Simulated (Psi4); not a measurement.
# UOMP2/def2-SVP (density fitting for correlation) run of CH2F3Si (SMILES [CH2][Si](F)(F)F)

What is the energy change on altering one bond length of CH2F3Si at UOMP2/def2-SVP (density fitting for correlation)? 

The calculation is run with Psi4 1.11.

2 further runs of the same task are left out: 2 set aside as unsound or not needed.

### Step 1. Starting point

CH2F3Si: 7 atoms, total charge 0, spin state doublet. SMILES: `[CH2][Si](F)(F)F`. The shape is that of a PBE0-D4/def2-TZVP optimisation.

Bond lengths: C1–Si2 1.812 Å, Si2–F3 1.577 Å, Si2–F4 1.578 Å, Si2–F5 1.577 Å, C1–H6 1.084 Å, C1–H7 1.084 Å. Angles: C1–Si2–F3 111.1°, C1–Si2–F4 112.7°, C1–Si2–F5 111.2°, F3–Si2–F4 106.8°, F3–Si2–F5 108.2°, F4–Si2–F5 106.7°, Si2–C1–H6 122.2°, Si2–C1–H7 122.2°, H6–C1–H7 115.6°.

### Step 2. A single-point energy at UOMP2/def2-SVP (density fitting for correlation)

Input file ch2f3si.py:

```python
import psi4

psi4.set_memory(2200000000)
psi4.set_num_threads(1)
psi4.set_output_file('run.log', False)

molecule = psi4.geometry("""
0 2
C
Si 1 1.811516
F 2 1.576555 1 111.05376
F 2 1.577975 3 106.80421 1 123.20232
F 2 1.576655 3 108.20302 4 114.51359
H 1 1.084033 2 122.16648 3 27.94633
H 1 1.084079 6 115.63589 2 -178.96505
symmetry c1
no_reorient
no_com
""")

options = {'basis': 'def2-SVP', 'reference': 'uhf', 'puream': True, 'e_convergence': 1e-09, 'd_convergence': 1e-08, 'scf_type': 'pk', 'num_frozen_docc': 9, 'maxiter': 100}
psi4.set_options(options)

energy_value, wavefunction = psi4.energy("omp2", return_wfn=True)
print(f'omp2 energy: {energy_value:.10f} Eh')
for k, v in sorted(psi4.core.scalar_variables().items()):
    print(f'{k:45s} {v:18.10f}')
```

On the command line:

```sh
$ python ch2f3si.py
```

run.log:

```text
[...]
  Running in c1 symmetry.
[...]
  Nuclear repulsion =  252.903408551462377
[...]
  Multiplicity = 2
[...]
  Nalpha       = 25
  Nbeta        = 24
[...]
    Number of basis functions: 84
[...]
   @UHF iter   1:  -625.99005905191996   -1.08085e+00   5.68160e-03 ADIIS/DIIS
[...]
   @UHF iter  13:  -626.08271752963969   -7.61702e-12   6.48613e-09 DIIS
[...]
   @S^2 Observed:                7.589179921E-01
[...]
    Orbital Energies [Eh]
    ---------------------
    Alpha Occupied:
       1A    -68.892811     2A    -26.305105     3A    -26.304926
       4A    -26.303128     5A    -11.276140     6A     -6.249061
       7A     -4.362712     8A     -4.362697     9A     -4.359515
      10A     -1.612631    11A     -1.582246    12A     -1.580537
      13A     -0.982966    14A     -0.815430    15A     -0.748185
      16A     -0.747360    17A     -0.722556    18A     -0.696396
      19A     -0.695042    20A     -0.669944    21A     -0.667265
      22A     -0.650546    23A     -0.615136    24A     -0.566681
      25A     -0.439162
    Alpha Virtual:
[...]
  @UHF Final Energy:  -626.08271752963969
   => Energetics <=
    Nuclear Repulsion Energy =            252.9034085514623769
    One-Electron Energy =               -1374.1571228702605367
    Two-Electron Energy =                 495.1709967891584370
    Total Energy =                       -626.0827175296396945
  UHF NO Occupations:
  HONO-2 :   23  A 1.9991923
  HONO-1 :   24  A 1.9969374
[...]
 Multipole Moments:
 ------------------------------------------------------------------------------------
     Multipole            Electronic (a.u.)      Nuclear  (a.u.)        Total (a.u.)
 ------------------------------------------------------------------------------------
 L = 1.  Multiply by 2.5417464519 to convert [e a0] to [Debye]
 Dipole X            :          0.0125590           -0.0166382           -0.0040792
 Dipole Y            :         -0.0069763            0.0085822            0.0016060
 Dipole Z            :          5.0358504           -6.0621498           -1.0262993
 Magnitude           :                                                    1.0263087
[...]
	Warning: cc_lambda option is changed to TRUE
	For this residual convergence, default PCG convergence is:     1.00e-07
[...]
	DF-SCS-MP2 Total Energy (a.u.)     :  -626.80959404141743
	DF-SOS-MP2 Total Energy (a.u.)     :  -626.79717953281636
[...]
	DF-SCS-OMP2 Total Energy (a.u.)    :  -626.81569553154043
	DF-SOS-OMP2 Total Energy (a.u.)    :  -626.74660458937421
	DF-SCS(N)-OMP2 Total Energy (a.u.) :  -626.43885386680813
[...]
	DF-OMP2 Total Energy (a.u.)        :  -626.84178559966233
[...]
```

It took 32 s on 1 thread of Intel Xeon 6975P-C (Granite Rapids), shared host; peak memory 0.3 GiB.

### Step 3. The distorted shape

Input file job.py:

```python
import psi4

psi4.set_memory('2200 MB')
psi4.set_num_threads(1)
psi4.set_output_file('ch2f3si.out', False)

mol = psi4.geometry("""
0 2
C     -0.785219     0.344281     0.457323
Si     0.349481    -0.318319    -0.789677
F     -0.084019     0.121081    -2.240377
F      0.401981    -1.895419    -0.787277
F      1.823481     0.183881    -0.542777
H     -1.824519     0.558781     0.236023
H     -0.380400     0.593100     1.784100
symmetry c1
no_reorient
no_com
""")

psi4.set_options({
    'basis': 'def2-SVP',
    'reference': 'uhf',
    'puream': True,
    'e_convergence': 1e-09,
    'd_convergence': 1e-08,
    'scf_type': 'pk',
    'num_frozen_docc': 9,
    'maxiter': 100,
})

e, wfn = psi4.energy('omp2', molecule=mol, return_wfn=True)
print(f'total energy {e:.8f} hartree = {e * 27.211386:.5f} eV')
```

On the command line:

```sh
$ python job.py
```

ch2f3si.out:

```text
[...]
  Running in c1 symmetry.
[...]
  Nuclear repulsion =  251.663441561091958
[...]
  Multiplicity = 2
[...]
  Nalpha       = 25
  Nbeta        = 24
[...]
    Number of basis functions: 84
[...]
   @UHF iter   1:  -625.94380132206641   -1.18239e+00   5.65065e-03 ADIIS/DIIS
[...]
   @UHF iter  16:  -626.03983077052123   -1.36424e-12   3.52317e-09 DIIS
[...]
   @S^2 Observed:                7.747745504E-01
[...]
    Orbital Energies [Eh]
    ---------------------
    Alpha Occupied:
       1A    -68.895813     2A    -26.307452     3A    -26.304797
       4A    -26.304224     5A    -11.304139     6A     -6.251776
       7A     -4.365449     8A     -4.365430     9A     -4.362329
      10A     -1.613675    11A     -1.583493    12A     -1.581225
      13A     -0.964089    14A     -0.813577    15A     -0.748964
      16A     -0.748208    17A     -0.720920    18A     -0.696979
      19A     -0.695975    20A     -0.669758    21A     -0.668097
      22A     -0.651471    23A     -0.589054    24A     -0.530581
      25A     -0.444541
    Alpha Virtual:
[...]
  @UHF Final Energy:  -626.03983077052123
   => Energetics <=
    Nuclear Repulsion Energy =            251.6634415610919575
    One-Electron Energy =               -1371.6616337359291720
    Two-Electron Energy =                 493.9583614043159514
    Total Energy =                       -626.0398307705212346
  UHF NO Occupations:
  HONO-2 :   23  A 1.9977460
  HONO-1 :   24  A 1.9906103
[...]
 Multipole Moments:
 ------------------------------------------------------------------------------------
     Multipole            Electronic (a.u.)      Nuclear  (a.u.)        Total (a.u.)
 ------------------------------------------------------------------------------------
 L = 1.  Multiply by 2.5417464519 to convert [e a0] to [Debye]
 Dipole X            :        -33.2455806           32.5968081           -0.6487724
 Dipole Y            :         29.7554772          -29.3909331            0.3645441
 Dipole Z            :         73.2893547          -72.6132857            0.6760690
 Magnitude           :                                                    1.0054190
[...]
	Warning: cc_lambda option is changed to TRUE
	For this residual convergence, default PCG convergence is:     1.00e-07
[...]
	DF-SCS-MP2 Total Energy (a.u.)     :  -626.76954807882078
	DF-SOS-MP2 Total Energy (a.u.)     :  -626.75731548617364
[...]
	DF-SCS-OMP2 Total Energy (a.u.)    :  -626.77669906646258
	DF-SOS-OMP2 Total Energy (a.u.)    :  -626.70751334366787
	DF-SCS(N)-OMP2 Total Energy (a.u.) :  -626.39578503696646
[...]
	DF-OMP2 Total Energy (a.u.)        :  -626.80223235818369
[...]
```

Standard output:

```text
total energy -626.80223236 hartree = -17056.15749 eV
```

Wall time 31 s (1 thread of Intel Xeon 6975P-C (Granite Rapids), shared host); peak memory 0.3 GiB.

### Step 4. Results

At UOMP2/def2-SVP (density fitting for correlation), 9 core orbitals frozen:

| quantity | value |
| --- | --- |
| first shape: total energy | -626.84179 Eh |
| first shape: HOMO energy (Hartree–Fock orbitals) (highest over α and β) | -11.95 eV |
| first shape: LUMO energy (Hartree–Fock orbitals) (lowest over α and β) | 1.60 eV |
| first shape: correlation energy (9 core orbitals frozen) | -759.1 mEh |
| first shape: ⟨S²⟩ of the reference determinant | 0.759 |
| distorted shape: total energy | -626.80223 Eh |
| distorted shape: HOMO energy (Hartree–Fock orbitals) (highest over α and β) | -12.10 eV |
| distorted shape: LUMO energy (Hartree–Fock orbitals) (lowest over α and β) | 1.62 eV |
| distorted shape: correlation energy (9 core orbitals frozen) | -762.4 mEh |
| distorted shape: ⟨S²⟩ of the reference determinant | 0.775 |
| energy change with the C1–H7 bond stretched from 1.084 to 1.409 Å | 1.076 eV |

What this shows: With the C1–H7 bond stretched from 1.084 to 1.409 Å the energy rises by 1.08 eV (104 kJ/mol). The first shape isn't relaxed at this level, so the change isn't measured from a minimum.
